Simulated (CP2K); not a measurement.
# HfGe (P4/mmm) in CP2K: further runs

The runs below take HfGe through band structure, with PW91, SCAN.

All numbers are computed with CP2K 2026.2; they aren't measurements. Logs are shortened: lines on timing, memory, paths and dates and some standing lists are left out, and cuts for length are marked.

## (1) The crystal as given

Symmetry: P4/mmm, No. 123, tetragonal system. Conventional cell: a = 3.220 Å, b = 3.220 Å, c = 4.108 Å, α = 90.00°, β = 90.00°, γ = 90.00°. Around Hf (site symmetry 4/mmm) lie 4 Ge at 2.28 Å. Ge (site symmetry 4/mmm) is surrounded by 4 Hf at 2.28 Å.

The cell was built by a generator and needn't be a form met in nature.

## (2) Band structure, PW91

hfge_bands.inp reads:

```
&GLOBAL
  PROJECT hfge_bands
  RUN_TYPE ENERGY_FORCE
  PRINT_LEVEL LOW
&END GLOBAL
&FORCE_EVAL
  METHOD QS
  STRESS_TENSOR ANALYTICAL
  &DFT
    BASIS_SET_FILE_NAME BASIS_MOLOPT_UZH
    POTENTIAL_FILE_NAME POTENTIAL_UZH
    &MGRID
      CUTOFF 675
      REL_CUTOFF 60
      NGRIDS 4
    &END MGRID
    &QS
      METHOD GPW
      EPS_DEFAULT 1.0E-10
    &END QS
    &KPOINTS
      SCHEME MONKHORST-PACK 8 8 7
      GAMMA_CENTERED T
      SYMMETRY T
      SYMMETRY_BACKEND SPGLIB
    &END KPOINTS
    &SCF
      SCF_GUESS ATOMIC
      EPS_SCF 1.0E-6
      MAX_SCF 100
      ADDED_MOS 13
      CHOLESKY OFF
      EPS_EIGVAL 1.0E-7
      &DIAGONALIZATION ON
        ALGORITHM STANDARD
      &END DIAGONALIZATION
      &MIXING ON
        METHOD BROYDEN_MIXING
        ALPHA 0.4
        BETA 1.5
        NBUFFER 8
      &END MIXING
      &SMEAR ON
        METHOD FERMI_DIRAC
        ELECTRONIC_TEMPERATURE [K] 580.226
      &END SMEAR
    &END SCF
    &XC
      &XC_FUNCTIONAL
        &GGA_X_PW91
        &END GGA_X_PW91
        &GGA_C_PW91
        &END GGA_C_PW91
      &END XC_FUNCTIONAL
    &END XC
    &PRINT
      &KPOINTS ON
      &END KPOINTS
      &MULLIKEN ON
      &END MULLIKEN
      &MO ON
        ENERGIES T
        OCCUPATION_NUMBERS T
        &EACH
          QS_SCF 0
        &END EACH
        ADD_LAST NUMERIC
      &END MO
      &LOWDIN ON
      &END LOWDIN
      &HIRSHFELD ON
        SHAPE_FUNCTION DENSITY
      &END HIRSHFELD
      &BAND_STRUCTURE
        FILE_NAME bands.bs
        ADDED_MOS 6
        &KPOINT_SET
          UNITS B_VECTOR
          NPOINTS 6
          SPECIAL_POINT GAMMA 0.00000000 0.00000000 0.00000000
          SPECIAL_POINT X 0.00000000 0.50000000 0.00000000
          SPECIAL_POINT M 0.50000000 0.50000000 0.00000000
          SPECIAL_POINT GAMMA 0.00000000 0.00000000 0.00000000
          SPECIAL_POINT Z 0.00000000 0.00000000 0.50000000
          SPECIAL_POINT R 0.00000000 0.50000000 0.50000000
          SPECIAL_POINT A 0.50000000 0.50000000 0.50000000
          SPECIAL_POINT Z 0.00000000 0.00000000 0.50000000
        &END KPOINT_SET
        &KPOINT_SET
          UNITS B_VECTOR
          NPOINTS 6
          SPECIAL_POINT X 0.00000000 0.50000000 0.00000000
          SPECIAL_POINT R 0.00000000 0.50000000 0.50000000
        &END KPOINT_SET
        &KPOINT_SET
          UNITS B_VECTOR
          NPOINTS 6
          SPECIAL_POINT M 0.50000000 0.50000000 0.00000000
          SPECIAL_POINT A 0.50000000 0.50000000 0.50000000
        &END KPOINT_SET
      &END BAND_STRUCTURE
    &END PRINT
  &END DFT
  &SUBSYS
    &CELL
      ABC 3.2196660000 3.2196660000 4.1084277000
      ALPHA_BETA_GAMMA 90.0000000000 90.0000000000 90.0000000000
      PERIODIC XYZ
    &END CELL
    &COORD
      SCALED
      Hf  0.5000000000 0.5000000000 0.0000000000
      Ge  0.0000000000 0.0000000000 0.0000000000
    &END COORD
    &KIND Hf
      BASIS_SET TZVP-MOLOPT-PBE-GTH-q12
      POTENTIAL GTH-PBE-q12
    &END KIND
    &KIND Ge
      BASIS_SET TZVP-MOLOPT-PBE-GTH-q4
      POTENTIAL GTH-PBE-q4
    &END KIND
    &PRINT
      &ATOMIC_COORDINATES ON
      &END ATOMIC_COORDINATES
      &CELL ON
      &END CELL
    &END PRINT
  &END SUBSYS
  &PRINT
    &FORCES ON
    &END FORCES
    &STRESS_TENSOR ON
    &END STRESS_TENSOR
  &END PRINT
&END FORCE_EVAL
```

Potentials or basis: POTENTIAL_UZH Hf GTH-PBE-q12, Ge GTH-PBE-q4; TZVP-MOLOPT-PBE-GTH basis.

Started as:

```console
> OMP_NUM_THREADS=1 cp2k.psmp -i hfge_bands.inp -o hfge_bands.out
```

hfge_bands.out:

```text

 CP2K| version string:                                       CP2K version 2026.2
 CP2K| Input file name                                            hfge_bands.inp

 GLOBAL| Force Environment number                                              1
 GLOBAL| Basis set file name                                    BASIS_MOLOPT_UZH
 GLOBAL| Potential file name                                       POTENTIAL_UZH
 GLOBAL| MM Potential file name                                     MM_POTENTIAL
 GLOBAL| Coordinate file name                                      __STD_INPUT__
 GLOBAL| Method name                                                        CP2K
 GLOBAL| Project name                                                 hfge_bands
 GLOBAL| Run type                                                   ENERGY_FORCE
 GLOBAL| FFT library                                                       FFTW3
[... 6 lines left out ...]
 GLOBAL| Total number of message passing processes                             1
 GLOBAL| Number of threads for this process                                    1
 GLOBAL| CPU model name                                                  UNKNOWN

 CELL| Volume [angstrom^3]:                                            42.588985
 CELL| Vector a [angstrom]:       3.220     0.000     0.000   |a| =     3.219666
 CELL| Vector b [angstrom]:       0.000     3.220     0.000   |b| =     3.219666
 CELL| Vector c [angstrom]:       0.000     0.000     4.108   |c| =     4.108428
 CELL| Angle (b,c), alpha [degree]:                                    90.000000
 CELL| Angle (a,c), beta  [degree]:                                    90.000000
 CELL| Angle (a,b), gamma [degree]:                                    90.000000
 CELL| Numerically orthorhombic:                                             YES
 CELL| Periodicity                                                           XYZ

 CELL_REF| Volume [angstrom^3]:                                        42.588985
 CELL_REF| Vector a [angstrom     3.220     0.000     0.000   |a| =     3.219666
 CELL_REF| Vector b [angstrom     0.000     3.220     0.000   |b| =     3.219666
 CELL_REF| Vector c [angstrom     0.000     0.000     4.108   |c| =     4.108428
 CELL_REF| Angle (b,c), alpha [degree]:                                90.000000
 CELL_REF| Angle (a,c), beta  [degree]:                                90.000000
 CELL_REF| Angle (a,b), gamma [degree]:                                90.000000
 CELL_REF| Numerically orthorhombic:                                         YES
 CELL_REF| Periodicity                                                       XYZ

[... 9 lines left out ...]

  Total number of            - Atomic kinds:                                   2
                             - Atoms:                                          2
                             - Shell sets:                                     2
                             - Shells:                                        18
                             - Primitive Cartesian functions:                  9
                             - Cartesian basis functions:                     59
                             - Spherical basis functions:                     52

  Maximum angular momentum of- Orbital basis functions:                        3
                             - Local part of the GTH pseudopotential:          2
[... 510 lines left out ...]
 MO|     21               1.023859              27.860615               0.000000
 MO| Sum:                                                              16.000000
 MO| E(Fermi):            0.262718 a.u.          7.148918 eV

 [... the levels of further k-points ...]

 !-----------------------------------------------------------------------------!
                     Mulliken Population Analysis

 #  Atom  Element  Kind  Atomic population                           Net charge
       1     Hf       1         11.860782                              0.139218
       2     Ge       2          4.139218                             -0.139218
 # Total charge                             16.000000                 -0.000000

 !-----------------------------------------------------------------------------!

 !-----------------------------------------------------------------------------!
                           Hirshfeld Charges

  #Atom  Element  Kind  Ref Charge     Population                    Net charge
      1       Hf     1      12.000         11.818                         0.182
      2       Ge     2       4.000          4.182                        -0.182

  Total Charge                                                            0.000
 !-----------------------------------------------------------------------------!

 LOWDIN POPULATION ANALYSIS

 #  Atom  Element  Kind  Atomic population                           Net charge
       1     Hf       1         12.612730                             -0.612730
       2     Ge       2          3.387270                              0.612730
 # Total charge                             16.000000                 -0.000000

 KPOINTS| Band Structure Calculation
 KPOINTS| Number of k-point sets                                               3
 KPOINTS| Number of added MOs/bands                                            6
 KPOINTS| Number of k-points in set    1                                      43
 KPOINTS| In units of b-vector [2pi/Bohr]
 KPOINTS| Special point     1       GAMMA     0.000000     0.000000     0.000000
 KPOINTS| Special point     2           X     0.000000     0.500000     0.000000
 KPOINTS| Special point     3           M     0.500000     0.500000     0.000000
 KPOINTS| Special point     4       GAMMA     0.000000     0.000000     0.000000
 KPOINTS| Special point     5           Z     0.000000     0.000000     0.500000
 KPOINTS| Special point     6           R     0.000000     0.500000     0.500000
 KPOINTS| Special point     7           A     0.500000     0.500000     0.500000
 KPOINTS| Special point     8           Z     0.000000     0.000000     0.500000
 KPOINTS| Number of k-points in set    2                                       7
 KPOINTS| In units of b-vector [2pi/Bohr]
 KPOINTS| Special point     1           X     0.000000     0.500000     0.000000
 KPOINTS| Special point     2           R     0.000000     0.500000     0.500000
 KPOINTS| Number of k-points in set    3                                       7
 KPOINTS| In units of b-vector [2pi/Bohr]
 KPOINTS| Special point     1           M     0.500000     0.500000     0.000000
 KPOINTS| Special point     2           A     0.500000     0.500000     0.500000

 ENERGY| Total FORCE_EVAL ( QS ) energy [hartree]            -53.105258902645183

 FORCES| Atomic forces [hartree/bohr]
 FORCES|   Atom     x               y               z               |f|
 FORCES|      1 -3.55164730E-09 -3.55188027E-09  1.72987194E-09   5.31248613E-09
 FORCES|      2  1.26012368E-10  1.26121593E-10  4.56802821E-11   1.84044726E-10
 FORCES| Sum    -3.42563493E-09 -3.42575867E-09  1.77555222E-09
 FORCES| Total atomic force                                       5.15978516E-09

 STRESS| Analytical stress tensor [bar]
 STRESS|                        x                   y                   z
 STRESS|      x        9.30448011850E+05   2.20867882567E-03  -1.07549914187E-03
 STRESS|      y        2.20867882567E-03   9.30448011849E+05  -1.07519332238E-03
 STRESS|      z       -1.07549914187E-03  -1.07519332238E-03  -1.58900747060E+04
 STRESS| 1/3 Trace                                             6.15001982998E+05
 STRESS| Determinant                                          -1.37565700343E+16

 STRESS| Eigenvectors and eigenvalues of the analytical stress tensor [bar]
 STRESS|                        1                   2                   3
 STRESS| Eigenvalues  -1.58900747060E+04   9.30448009641E+05   9.30448014058E+05
 STRESS|      x           0.000000001136     -0.707087577417      0.707125984434
 STRESS|      y           0.000000001136      0.707125984434      0.707087577417
 STRESS|      z           1.000000000000      0.000000000000     -0.000000001607
```

Wall time 34 s (1 thread of Arm Neoverse V2, shared host); peak memory 0.35 GiB.

What came out:

```yaml
Free_energy: -1445.0676 eV
Pressure: 61.5 GPa
Band_gap_on_the_k_mesh: none (metal or under the smearing width)
Mulliken_charges: Hf +0.14; Ge -0.14 e
Hirshfeld_charges: Hf +0.18; Ge -0.18 e
```

Stress tensor (GPa, compression positive):
```
93.04  0.00  0.00
 0.00 93.04  0.00
 0.00  0.00 -1.59
```

Levels at the corners of the path, in eV from the Fermi level:
| point | band 6 | band 7 | band 8 | band 9 | band 10 | band 11 |
| --- | --- | --- | --- | --- | --- | --- |
| Γ | -1.59 | -1.45 | 0.04 | 3.50 | 3.54 | 3.54 |
| X | -5.50 | -1.91 | -1.89 | 0.02 | 4.08 | 5.87 |
| M | -0.46 | -0.46 | 0.80 | 0.80 | 1.05 | 2.77 |
| Γ | -1.59 | -1.45 | 0.04 | 3.50 | 3.54 | 3.54 |
| Z | -3.34 | -1.47 | 2.81 | 2.97 | 2.97 | 3.52 |
| R | -5.16 | -3.51 | -1.84 | 1.83 | 3.51 | 3.65 |
| A | -0.44 | -0.44 | 0.19 | 0.19 | 0.68 | 4.07 |
| Z | -3.34 | -1.47 | 2.81 | 2.97 | 2.97 | 3.52 |
| X | -5.50 | -1.91 | -1.89 | 0.02 | 4.08 | 5.87 |
| R | -5.16 | -3.51 | -1.84 | 1.83 | 3.51 | 3.65 |
| M | -0.46 | -0.46 | 0.80 | 0.80 | 1.05 | 2.77 |
| A | -0.44 | -0.44 | 0.19 | 0.19 | 0.68 | 4.07 |

Caveat: Mulliken charges move with the basis; the pressure on the cell as given is tens of GPa; the potentials were made for another functional, which shifts forces and pressure; spin-orbit coupling is left out, which moves the levels of the heavy elements; the basis of atomic orbitals isn't converged, which shifts pressures, moduli and gaps.

## (3) Band structure, SCAN

Changes to hfge_bands.inp since step 2:

```diff
@@ -49,6 +49,6 @@
       &XC_FUNCTIONAL
-        &GGA_X_PW91
-        &END GGA_X_PW91
-        &GGA_C_PW91
-        &END GGA_C_PW91
+        &MGGA_X_SCAN
+        &END MGGA_X_SCAN
+        &MGGA_C_SCAN
+        &END MGGA_C_SCAN
       &END XC_FUNCTIONAL
```

Potentials or basis: POTENTIAL_UZH Hf GTH-PBE-q12, Ge GTH-PBE-q4; TZVP-MOLOPT-PBE-GTH basis.

Started as:

```console
> OMP_NUM_THREADS=1 cp2k.psmp -i hfge_bands.inp -o hfge_bands.out
```

Run time: 1.7 min. Hardware: 1 thread of Arm Neoverse V2, shared host; peak memory 0.35 GiB.

Results (log left out):

* Free energy: -1444.4932 eV
* Pressure: 62.5 GPa
* Band gap on the k mesh: none (metal or under the smearing width)
* Mulliken charges: Hf +0.29; Ge -0.29 e
* Hirshfeld charges: Hf +0.21; Ge -0.21 e

Stress tensor (GPa, compression positive):
```
93.89  0.00  0.00
 0.00 93.89  0.00
 0.00  0.00 -0.30
```

Levels at the corners of the path, in eV from the Fermi level:
```
point  band 6  band 7  band 8  band 9  band 10  band 11
    Γ   -1.67   -1.42   -0.15    3.59     3.80     3.80
    X   -5.85   -2.12   -2.04    0.16     4.39     6.17
    M   -0.66   -0.66    0.87    0.87     1.30     2.77
    Γ   -1.67   -1.42   -0.15    3.59     3.80     3.80
    Z   -3.64   -1.54    3.03    3.19     3.19     3.62
    R   -5.50   -3.77   -2.05    1.83     3.79     3.95
    A   -0.46   -0.46    0.04    0.04     0.59     4.39
    Z   -3.64   -1.54    3.03    3.19     3.19     3.62
    X   -5.85   -2.12   -2.04    0.16     4.39     6.17
    R   -5.50   -3.77   -2.05    1.83     3.79     3.95
    M   -0.66   -0.66    0.87    0.87     1.30     2.77
    A   -0.46   -0.46    0.04    0.04     0.59     4.39
```

Caveat: Mulliken charges move with the basis; the potentials were made for another functional, which shifts forces and pressure; the pressure on the cell as given is tens of GPa; spin-orbit coupling is left out, which moves the levels of the heavy elements; the basis of atomic orbitals isn't converged, which shifts pressures, moduli and gaps.
